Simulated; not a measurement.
# ClH2In, SMILES [Cl][InH2]: a relaxed scan of one distance

With the program's Python interface.

Interactive session:
```pycon
>>> import warnings
>>> import dft
>>> import numpy as np
>>> warnings.simplefilter("ignore", dft.DeckWarning)
>>> mol = (
...     dft.Crystal.molecule()
...     .atom("Cl", (-1.8258, 0.5821, -1.0133))
...     .atom("In", (0.0419, 0.0963, 0.0045))
...     .atom("H", (0.5685, -1.7068, 0.0436))
...     .atom("H", (1.271, 0.9681, 0.9449))
... )
>>> model = mol.calculation().basis(gaussian="def2-SVP").functional("PBE0")
>>> symbols = [site.symbol for site in mol.cartesian_sites]
>>> pairs = [(0, 1), (1, 2), (1, 3)]
>>> print("held (A)   E (eV)        ", "  ".join(f"{symbols[i]}{i}-{symbols[j]}{j}" for i, j in pairs))
held (A)   E (eV)         Cl0-In1  In1-H2  In1-H3
>>> for length in [1.63, 1.78, 1.92, 2.13, 2.4]:
...     summary = model.relax(constraints=[dft.DistanceConstraint((1, 3), at=length)], force_tolerance=0.02, max_steps=60).run().report
...     xyz = np.array(summary["positions_ang"])
...     print(f"{length:6.2f} {summary['free_energy_ev']:14.5f}  ", "  ".join(f"{np.linalg.norm(xyz[i] - xyz[j]):.3f}" for i, j in pairs))
...
  1.63   -17721.50236   2.369  1.714  1.630
  1.78   -17721.52760   2.365  1.715  1.780
  1.92   -17721.35011   2.360  1.717  1.920
  2.13   -17720.90185   2.356  1.718  2.130
  2.40   -17720.21650   2.351  1.720  2.400
```

Reading the output:
- Total energies depend on the basis set; only differences at equal settings carry meaning.
- The energies are electronic: no zero-point or thermal terms, and the basis set is short of its limit.
- def2 sets replace the cores of elements past krypton by effective core potentials.
- The script silences the warnings on its input, which a real study should read.
- Wall time of the script: 53 s on 1 thread of Arm Neoverse V1, on a shared host, peak memory 0.19 GiB.
